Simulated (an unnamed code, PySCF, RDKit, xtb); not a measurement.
# CH3Cl2OSc: ranking a sample of isomers, part 2 of 2

A sample of isomers of CH3Cl2OSc is drawn. Aim: find which of them has the lowest free energy at 298.15 K, then its properties. The sample is small against all isomers, and the most stable one of this formula need not be in it. One structure proposed beforehand is put among the starts (marked given), to see whether the search confirms or beats it.

xtb, the unnamed code and PySCF; isolated molecules. The steps go on from the part before.

### Step 11. c480 at CCSD(T)/def2-SVP

input.yaml

```yaml
crystal:
  periodic: [false, false, false]
  atoms:
    - {symbol: C, position_ang: [-0.215155, -0.575124, 1.184350]}
    - {symbol: Cl, position_ang: [-0.344362, -0.946407, -1.800529]}
    - {symbol: Cl, position_ang: [1.918081, 2.906885, -1.903251]}
    - {symbol: O, position_ang: [0.443055, 0.536630, 0.955084]}
    - {symbol: Sc, position_ang: [0.828709, 1.095768, -0.988780]}
    - {symbol: H, position_ang: [-1.243618, -0.467351, 1.584059]}
    - {symbol: H, position_ang: [0.363061, -1.408869, 1.631190]}
    - {symbol: H, position_ang: [-0.440239, -1.016315, 0.049000]}
basis:
  gaussian:
    orbitals: def2-SVP
magnetization:
  spin_polarized: true
  initial_magnetization: 2
scf:
  omitted_lower_state_checks: [cluster_reference]
correlation:
  method: ccsd_t
  frozen_orbitals: {Sc: 5, O: 1, C: 1, H: 0, Cl: 5}
```

The run is started by

```
$ dft run input.yaml --threads 2 --pin off --max-ram 5220MiB --events-out events.jsonl --progress --plain --runs-dir runs
```

Log (excerpt; [...] marks lines left out):

```text
Warning: RAYON_NUM_THREADS=2 ignored (pool sized by the plan → 2); use --threads N
Functional definition: HF
  name "HF"
[...]
1095 factors; integrals over basis functions are off by at most 1.6e-3 eV
[...]
mean field -48786.55440840 eV, -1792.8728057944 hartree, gradient 1.8e-6 eV, S^2 2.024273; 13 other end points of the search recorded, 0 dependent functions left out
17 core orbitals not correlated: weight in the atoms' cores, before any rotation towards them, 1.000 or more for the frozen orbitals, at most 0.000 for the correlated occupied ones
reference -48786.55440840 eV, -1792.8728057944 hartree; 20, 18 occupied and 73, 75 virtual orbitals, 1095 factors
second order -20.76106726 eV of doubles, -0.00000000 eV of singles
cycle   1  -21.82492840 eV  change    -1.1e0 eV  update   1.2e-1
[...]
cycle  16  -22.63544107 eV  change    3.4e-5 eV  update   3.5e-5
perturbative correction -0.59833876 eV, -0.0219885437 hartree
Total energy: -48809.78818822 eV, -1793.7266314545 hartree
Checks for a lower state left out: cluster_reference
```

It took 80 s on 2 threads of Arm Neoverse V1, shared host; peak memory 1.1 GiB.

### Step 12. The ranking

Energies in kcal/mol from c926b; G adds the thermal terms to the CCSD(T)/def2-SVP + MP2/def2-TZVPP - MP2/def2-SVP energy. The columns left of the relaxed level are at the tight-binding geometries.

```
label                      SMILES     spin  HF/STO-3G  r2SCAN-D4/def2-SVP  PBE0-D4/def2-SVP  HF/def2-SVP  MP2/def2-SVP  CCSD(T)/def2-SVP + MP2/def2-TZVPP - MP2/def2-SVP     G  share at equilibrium     T1
c926b          C[O][Sc]([Cl])[Cl]  singlet        0.0                 0.0               0.0          0.0           0.0                                               0.0   0.0               100.0 %  0.014
 c143  [CH3][Sc]([O])([Cl])[Cl] ‡  triplet      120.0               104.8              96.0         67.3         103.4                                              94.6  87.3               < 0.1 %  0.015
 c480          C[O][Sc]([Cl])[Cl]  triplet      100.2                86.5              88.7         89.3         114.5                                             102.5  98.7               < 0.1 %  0.036
```

‡ marks the bonded skeleton alone, with all bonds drawn single: no Lewis structure was assigned that passes a check against the bond lengths.

Lowest found: c926b, `C[O][Sc]([Cl])[Cl]`, a singlet of point group Cs. Bond lengths: C1–O4 1.387 Å, Cl2–Sc5 2.294 Å, Cl3–Sc5 2.293 Å, O4–Sc5 1.812 Å, C1–H6 1.104 Å, C1–H7 1.104 Å, C1–H8 1.104 Å. Angles: C1–O4–Sc5 179.3°, Cl2–Sc5–Cl3 123.1°, Cl2–Sc5–O4 118.6°, Cl3–Sc5–O4 118.4°, O4–C1–H6 110.8°, O4–C1–H7 110.8°, O4–C1–H8 111.0°, H6–C1–H7 107.8°, H6–C1–H8 108.2°, H7–C1–H8 108.2°.

```xyz
8

C    -1.4416   -2.2230   -0.7196
Cl    0.3100   -0.6632    3.4130
Cl   -1.3775    2.1559    1.0755
O    -1.1436   -1.2721    0.2446
Sc   -0.7629   -0.0139    1.4924
H    -2.1032   -3.0045   -0.3078
H    -0.5225   -2.7154   -1.0815
H    -1.9493   -1.7633   -1.5851
```

### Step 13. Density, orbitals and dipole (PBE0/def2-TZVPD)

input.yaml

```yaml
crystal:
  periodic: [false, false, false]
  atoms:
    - {symbol: C, position_ang: [-1.441571, -2.223013, -0.719639]}
    - {symbol: Cl, position_ang: [0.310008, -0.663214, 3.412961]}
    - {symbol: Cl, position_ang: [-1.377475, 2.155891, 1.075466]}
    - {symbol: O, position_ang: [-1.143566, -1.272086, 0.244570]}
    - {symbol: Sc, position_ang: [-0.762860, -0.013903, 1.492392]}
    - {symbol: H, position_ang: [-2.103182, -3.004508, -0.307794]}
    - {symbol: H, position_ang: [-0.522512, -2.715410, -1.081518]}
    - {symbol: H, position_ang: [-1.949332, -1.763315, -1.585065]}
basis:
  gaussian: {orbitals: def2-TZVPD}
hamiltonian: {xc: pbe0}
output: {forces: true, orbitals: {seedname: orbitals}}
```

The run is started by

```
$ dft run input.yaml --threads 2 --pin off --max-ram 5220MiB --events-out events.jsonl --progress --plain --runs-dir runs
```

Log (excerpt; [...] marks lines left out):

```text
Warning: RAYON_NUM_THREADS=2 ignored (pool sized by the plan → 2); use --threads N
[... 2 set-up lines as earlier in the session ...]
[...]
1687 factors; their error is unknown
[...]
mean field -48869.59553324 eV, -1795.9245108451 hartree, gradient 2.8e-5 eV, S^2 0.000000; 0 other end points of the search recorded, 0 dependent functions left out
[...]
reference -48869.59559259 eV, -1795.9245130262 hartree; 36, 36 occupied and 208, 208 virtual orbitals, 1687 factors
Total energy: -48869.59559259 eV, -1795.9245130262 hartree
Atom 0 at    -1.441571    -2.223013    -0.719639 Å, force    -0.110160    -0.365847    -0.361619 eV/Å
Atom 1 at     0.310008    -0.663214     3.412961 Å, force     0.079319    -0.049972     0.141248 eV/Å
Atom 2 at    -1.377475     2.155891     1.075466 Å, force    -0.046260     0.160050    -0.032621 eV/Å
Atom 3 at    -1.143566    -1.272086     0.244570 Å, force    -0.031738    -0.105055    -0.104123 eV/Å
Atom 4 at    -0.762860    -0.013903     1.492392 Å, force     0.025837     0.085501     0.084754 eV/Å
Atom 5 at    -2.103182    -3.004508    -0.307794 Å, force     0.167601     0.215259    -0.075781 eV/Å
Atom 6 at    -0.522512    -2.715410    -1.081518 Å, force    -0.215819     0.145165     0.111920 eV/Å
Atom 7 at    -1.949332    -1.763315    -1.585065 Å, force     0.131221    -0.085101     0.236222 eV/Å
Dipole moment:    -0.146667    -0.480882    -0.478971 e Å
```

It took 13 s on 2 threads of Arm Neoverse V1, shared host; peak memory 0.85 GiB.

### Step 14. Frequencies after a tight-binding relaxation (GFN2-xTB)

start.xyz

```xyz
8
c926b
C     -1.441571    -2.223013    -0.719639
Cl     0.310008    -0.663214     3.412961
Cl    -1.377475     2.155891     1.075466
O     -1.143566    -1.272086     0.244570
Sc    -0.762860    -0.013903     1.492392
H     -2.103182    -3.004508    -0.307794
H     -0.522512    -2.715410    -1.081518
H     -1.949332    -1.763315    -1.585065
```

The run is started by

```
$ xtb start.xyz --gfn 2 --ohess tight
```

Log (excerpt; [...] marks lines left out):

```text
* xtb version 6.7.1
[...]
          :  # basis functions                  41          :
[...]
          :  # electrons                        30          :
[...]
          :  Hamiltonian                  GFN2-xTB          :
[...]
          :  net charge                          0          :
          :  unpaired electrons                  0          :
[...]
   *** convergence criteria satisfied after 18 iterations ***
[...]
   *** GEOMETRY OPTIMIZATION CONVERGED AFTER 27 ITERATIONS ***
[...]
   *** convergence criteria satisfied after 3 iterations ***
[...]
         ::                     SUMMARY                     ::
         :::::::::::::::::::::::::::::::::::::::::::::::::::::
         :: total energy             -17.973538225870 Eh    ::
         :: gradient norm              0.000256326640 Eh/a0 ::
         :: HOMO-LUMO gap              2.237609326619 eV    ::
         ::.................................................::
         :: SCC energy               -18.059141816140 Eh    ::
         :: -> isotropic ES            0.103128151486 Eh    ::
         :: -> anisotropic ES          0.005491111382 Eh    ::
         :: -> anisotropic XC         -0.010282493515 Eh    ::
         :: -> dispersion             -0.005133495556 Eh    ::
         :: repulsion energy           0.085603590271 Eh    ::
         :: add. restraining           0.000000000000 Eh    ::
         :: total charge               0.000000000000 e     ::
         :::::::::::::::::::::::::::::::::::::::::::::::::::::
[...]
        15        2.0000           -0.4368959             -11.8885 (HOMO)
        16                         -0.3546648              -9.6509 (LUMO)
[...]
     #   Z          covCN         q      C6AA      α(0)
     1   6          3.785     0.049    19.762     6.332
     2  17          0.738    -0.347   110.088    16.049
     3  17          0.738    -0.367   110.787    16.100
     4   8          1.556    -0.465    22.222     6.360
     5  21          2.347     0.916   183.297    30.474
     6   1          0.923     0.069     2.099     2.266
     7   1          0.923     0.069     2.099     2.266
     8   1          0.923     0.076     2.018     2.222
[...]
          | TOTAL ENERGY              -17.973538225889 Eh   |
          | TOTAL ENTHALPY            -17.923353092056 Eh   |
          | TOTAL FREE ENERGY         -17.968405450258 Eh   |
          | GRADIENT NORM               0.000256394180 Eh/α |
[...]
```

### Step 15. Electronic excitations (TD-CAM-B3LYP/def2-SVPD)

An in-house driver calls PySCF's response routines at TD-CAM-B3LYP/def2-SVPD; it has no typed input.

Log:

```text
coarse grid: 37848 points
cycle   1  E = -1795.8863680366  dE =  2.077e-01  |g| = 7.794e-01  |ddm| = 4.581e+00
cycle   2  E = -1795.8643031820  dE =  2.206e-02  |g| = 9.121e-01  |ddm| = 3.118e+00
cycle   3  E = -1796.0279672255  dE = -1.637e-01  |g| = 1.664e-01  |ddm| = 1.058e+00
cycle   4  E = -1796.0330573576  dE = -5.090e-03  |g| = 6.580e-02  |ddm| = 3.899e-01
cycle   5  E = -1796.0341499053  dE = -1.093e-03  |g| = 1.740e-02  |ddm| = 1.393e-01
cycle   6  E = -1796.0342404778  dE = -9.057e-05  |g| = 2.587e-03  |ddm| = 2.721e-02
cycle   7  E = -1796.0342442865  dE = -3.809e-06  |g| = 9.802e-04  |ddm| = 9.211e-03
final grid: 75064 points
cycle   8  E = -1796.0342577144  dE = -5.452e-07  |g| = 7.355e-04  |ddm| = 3.679e-03
cycle   9  E = -1796.0342577937  dE = -7.923e-08  |g| = 6.701e-04  |ddm| = 2.507e-03
cycle  10  E = -1796.0342579090  dE = -1.153e-07  |g| = 1.205e-04  |ddm| = 1.288e-03
cycle  11  E = -1796.0342579141  dE = -5.146e-09  |g| = 7.569e-05  |ddm| = 2.596e-04
cycle  12  E = -1796.0342579168  dE = -2.703e-09  |g| = 2.258e-05  |ddm| = 1.635e-04
cycle  13  E = -1796.0342579170  dE = -1.364e-10  |g| = 3.570e-06  |ddm| = 4.156e-05
converged SCF energy = -1796.0342579170

Static polarisability (au): isotropic 78.428, principal 57.417 85.530 92.338

Singlet excitations
state   eV       nm        f      main configurations
  1   4.7313    262.1   0.00000   H->L 0.94
  2   5.1221    242.1   0.00984   H-1->L 0.48, H-5->L 0.47
  3   5.2463    236.3   0.00465   H-2->L 0.93
  4   5.3195    233.1   0.00005   H-3->L 0.97
  5   5.3489    231.8   0.02828   H-5->L 0.49, H-1->L 0.47
  6   5.3728    230.8   0.00530   H-4->L 0.97
  7   5.4470    227.6   0.00057   H->L+1 0.97
  8   5.7626    215.2   0.00012   H->L+2 0.77, H-4->L+1 0.13

Triplet excitations (Tamm-Dancoff, eV): 4.7138 4.9848 5.1982
```

The roots found:

```
excited state  energy (eV)  strength
            1        4.731    0.0000
            2        5.122    0.0098
            3        5.246    0.0046
            4        5.319    0.0001
            5        5.349    0.0283
            6        5.373    0.0053
            7        5.447    0.0006
            8        5.763    0.0001
```

### Step 16. NMR shieldings (GIAO PBE0/pcSseg-1)

An in-house driver calls PySCF's response routines at GIAO PBE0/pcSseg-1; it has no typed input.

Log:

```text
coarse grid: 37848 points
cycle   1  E = -1795.3734911924  dE =  4.035e-01  |g| = 1.241e+00  |ddm| = 3.212e+00
cycle   2  E = -1795.2242069216  dE =  1.493e-01  |g| = 1.464e+00  |ddm| = 2.310e+00
cycle   3  E = -1795.7015009808  dE = -4.773e-01  |g| = 2.189e-01  |ddm| = 1.441e+00
cycle   4  E = -1795.7015510569  dE = -5.008e-05  |g| = 2.228e-01  |ddm| = 2.508e-01
cycle   5  E = -1795.7099825286  dE = -8.431e-03  |g| = 6.247e-02  |ddm| = 1.415e-01
cycle   6  E = -1795.7108309862  dE = -8.485e-04  |g| = 5.778e-03  |ddm| = 4.483e-02
cycle   7  E = -1795.7108384999  dE = -7.514e-06  |g| = 1.720e-03  |ddm| = 4.910e-03
final grid: 75064 points
cycle   8  E = -1795.7108811450  dE =  1.039e-07  |g| = 1.976e-03  |ddm| = 2.967e-03
cycle   9  E = -1795.7108801847  dE =  9.603e-07  |g| = 2.888e-03  |ddm| = 3.502e-03
cycle  10  E = -1795.7108820658  dE = -1.881e-06  |g| = 6.622e-04  |ddm| = 2.094e-03
cycle  11  E = -1795.7108821458  dE = -8.001e-08  |g| = 1.028e-04  |ddm| = 3.706e-04
cycle  12  E = -1795.7108821481  dE = -2.244e-09  |g| = 2.105e-05  |ddm| = 9.290e-05
cycle  13  E = -1795.7108821482  dE = -1.164e-10  |g| = 4.350e-06  |ddm| = 2.017e-05
converged SCF energy = -1795.7108821482

GIAO shielding tensors (ppm)
atom      isotropic    diamagn.    paramagn.     s11        s22        s33       span
  0 C      117.563     239.547    -121.984     81.219     87.518    183.953    102.734
  1 Cl     496.387    1149.823    -653.437     55.697    372.791   1060.672   1004.974
  2 Cl     494.827    1149.896    -655.069     55.705    366.816   1061.960   1006.255
  3 O       62.703     404.051    -341.348   -117.834     -3.834    309.776    427.610
  4 Sc     465.559    1512.339   -1046.779     33.068    617.021    746.590    713.521
  5 H       27.331      25.472       1.860     24.465     25.289     32.241      7.776
  6 H       27.329      27.698      -0.369     24.459     25.290     32.237      7.778
  7 H       27.110      27.416      -0.305     24.106     25.312     31.914      7.808
```

Isotropic shieldings, averaged over atoms that the bond graph makes equivalent (absolute, not shifts):

```
     atoms  shielding (ppm)
        C1            117.6
  Cl2, Cl3            495.6
        O4             62.7
       Sc5            465.6
H6, H7, H8            27.26
```

### Step 17. The cation at the same geometry (PBE0/def2-TZVPD)

Edit input.yaml of step 13 so:

```diff
@@ -12,4 +12,9 @@
 basis:
-  gaussian: {orbitals: def2-TZVPD}
-hamiltonian: {xc: pbe0}
-output: {forces: true, orbitals: {seedname: orbitals}}
+  gaussian:
+    orbitals: def2-TZVPD
+total_charge: 1
+magnetization:
+  spin_polarized: true
+  initial_magnetization: 1
+hamiltonian:
+  xc: {name: PBE0}
```

The run is started by

```
$ dft run input.yaml --threads 2 --pin off --max-ram 5220MiB --events-out events.jsonl --progress --plain --runs-dir runs
```

Log:

```text
Warning: RAYON_NUM_THREADS=2 ignored (pool sized by the plan → 2); use --threads N
[... 2 set-up lines as earlier in the session ...]
  parameter a = 0.25
  parameter kappa = 0.804
  parameter beta = 0.06672455060314922
  exchange = (1 - a)*pbe_x(kappa = kappa, mu = beta*pi^2/3) + a*exact_x
  correlation = pbe_c(beta = beta)
1687 factors; their error is unknown
mean field evaluation 1: about -48844.6111 eV, gradient 6.0e1 eV
mean field evaluation 2: about -48666.5672 eV, gradient 1.9e2 eV
mean field evaluation 4: about -48858.1919 eV, gradient 1.4e1 eV
mean field evaluation 8: about -48859.0775 eV, gradient 2.2e0 eV
mean field evaluation 16: about -48859.2112 eV, gradient 1.0e-2 eV
mean field evaluation 32: about -48859.1014 eV, gradient 1.1e0 eV
mean field -48859.21117310 eV, -1795.5428926488 hartree, gradient 1.9e-5 eV, S^2 0.765294; 6 other end points of the search recorded, 0 dependent functions left out
reference -48859.21123097 eV, -1795.5428947753 hartree; 36, 35 occupied and 208, 209 virtual orbitals, 1687 factors
Total energy: -48859.21123097 eV, -1795.5428947753 hartree
```

Run time: 46 s. Hardware: 2 threads of Arm Neoverse V1, shared host; peak memory 1.1 GiB.

Difference from the parent: 10.38 eV.

### Step 18. The anion at the same geometry (PBE0/def2-TZVPD)

Edit input.yaml of step 17 so:

```diff
@@ -14,3 +14,3 @@
     orbitals: def2-TZVPD
-total_charge: 1
+total_charge: -1
 magnetization:
@@ -20 +20,3 @@
   xc: {name: PBE0}
+scf:
+  lower_state_search: "off"
```

The run is started by

```
$ dft run input.yaml --threads 2 --pin off --max-ram 5220MiB --events-out events.jsonl --progress --plain --runs-dir runs
```

Log (excerpt; [...] marks lines left out):

```text
Warning: RAYON_NUM_THREADS=2 ignored (pool sized by the plan → 2); use --threads N
[... 2 set-up lines as earlier in the session ...]
[...]
1687 factors; their error is unknown
[...]
mean field -48870.60756651 eV, -1795.9617023817 hartree, gradient 8.7e-6 eV, S^2 0.751695; 0 other end points of the search recorded, 0 dependent functions left out
reference -48870.60761698 eV, -1795.9617042363 hartree; 37, 36 occupied and 207, 208 virtual orbitals, 1687 factors
Total energy: -48870.60761698 eV, -1795.9617042363 hartree
Checks for a lower state left out: stability, starts, cluster_reference, orbital_swaps, neighbouring_geometries, increment
```

Wall time 12 s (2 threads of Arm Neoverse V1, shared host); peak memory 0.92 GiB.

Parent less the species with the added electron: 1.01 eV.

### Step 19. The triplet at the same geometry (PBE0/def2-TZVPD)

input.yaml

```yaml
crystal:
  periodic: [false, false, false]
  atoms:
    - symbol: C
      position_ang: [-1.441571, -2.223013, -0.719639]
    - symbol: Cl
      position_ang: [0.310008, -0.663214, 3.412961]
    - symbol: Cl
      position_ang: [-1.377475, 2.155891, 1.075466]
    - symbol: O
      position_ang: [-1.143566, -1.272086, 0.244570]
    - symbol: Sc
      position_ang: [-0.762860, -0.013903, 1.492392]
    - symbol: H
      position_ang: [-2.103182, -3.004508, -0.307794]
    - symbol: H
      position_ang: [-0.522512, -2.715410, -1.081518]
    - symbol: H
      position_ang: [-1.949332, -1.763315, -1.585065]
basis:
  gaussian: {orbitals: def2-TZVPD}
total_charge: 0
magnetization: {spin_polarized: true, initial_magnetization: 2}
hamiltonian: {xc: {name: PBE0}}
```

The run is started by

```
$ dft run input.yaml --threads 2 --pin off --max-ram 5220MiB --events-out events.jsonl --progress --plain --runs-dir runs
```

Log (excerpt; [...] marks lines left out):

```text
Warning: RAYON_NUM_THREADS=2 ignored (pool sized by the plan → 2); use --threads N
[... 7 set-up lines as earlier in the session ...]
1687 factors; their error is unknown
mean field evaluation 1: about -48856.7330 eV, gradient 4.4e1 eV
mean field evaluation 2: about -48813.3496 eV, gradient 1.1e2 eV
mean field evaluation 4: about -48864.3919 eV, gradient 1.2e1 eV
mean field evaluation 8: about -48864.9780 eV, gradient 9.4e-1 eV
mean field evaluation 16: about -48865.0872 eV, gradient 5.3e-3 eV
mean field evaluation 32: about -48865.0872 eV, gradient 7.4e-5 eV
mean field evaluation 64: about -48864.8016 eV, gradient 3.7e-3 eV
mean field -48865.08722614 eV, -1795.7588336147 hartree, gradient 1.3e-5 eV, S^2 2.009820; 8 other end points of the search recorded, 0 dependent functions left out
reference -48865.08728536 eV, -1795.7588357913 hartree; 37, 35 occupied and 207, 209 virtual orbitals, 1687 factors
Total energy: -48865.08728536 eV, -1795.7588357913 hartree
```

Run time: 98 s. Hardware: 2 threads of Arm Neoverse V1, shared host; peak memory 1.5 GiB.

It lies 4.51 eV above the singlet.

### Step 20. Outcome

This closing draws on all 2 parts.

| quantity | value |
| --- | --- |
| lowest structure found | C[O][Sc]([Cl])[Cl], singlet, Cs |
| next finalist | [CH3][Sc]([O])([Cl])[Cl] ‡, triplet, 87.3 kcal/mol higher in G |
| share at equilibrium, among the finalists | 100.0 % |
| funnel | 10 starts, 4 minima at GFN2-xTB, 5 screening runs, 3 relaxed, 3 ranked |
| harmonic wavenumbers, lowest and highest (PBE0-D4/def2-SVP) | 6i and 3116 cm⁻¹ |
| rotational constants, same geometry | 0.05788, 0.056, 0.02862 cm⁻¹ |
| dipole moment (PBE0/def2-TZVPD) | 3.34 D |
| HOMO energy (PBE0/def2-TZVPD) | -8.60 eV |
| LUMO energy (PBE0/def2-TZVPD) | -2.52 eV |
| HOMO–LUMO gap (PBE0/def2-TZVPD) | 6.08 eV |
| lowest excitation (TD-CAM-B3LYP/def2-SVPD) | 4.73 eV (f = 0.000) |
| strongest of the states computed, same level | 5.35 eV (f = 0.028) |
| lowest triplet excitation, same level, Tamm-Dancoff | 4.71 eV |
| vertical ionisation energy | 10.38 eV |
| vertical electron affinity | 1.01 eV |
| vertical triplet less singlet | +4.51 eV |

`C[O][Sc]([Cl])[Cl]` comes out lowest. Among the finalists first place is clear (87.3 kcal/mol); structures outside the list aren't covered. HF/STO-3G, r2SCAN-D4/def2-SVP, PBE0-D4/def2-SVP, HF/def2-SVP and MP2/def2-SVP already put its bonding pattern lowest among the structures in one piece. The structure proposed beforehand is the winner. Lowest found is not proven lowest: the search is finite, and each finalist counts with one conformer. Only 1 drawn pattern was tried, so whole families of isomers are missing, and the result ranks this sample alone. The lowest isomer need not be the one that is made and kept in a bottle, which depends on barriers.

‡ marks the bonded skeleton alone, with all bonds drawn single: no Lewis structure was assigned that passes a check against the bond lengths.
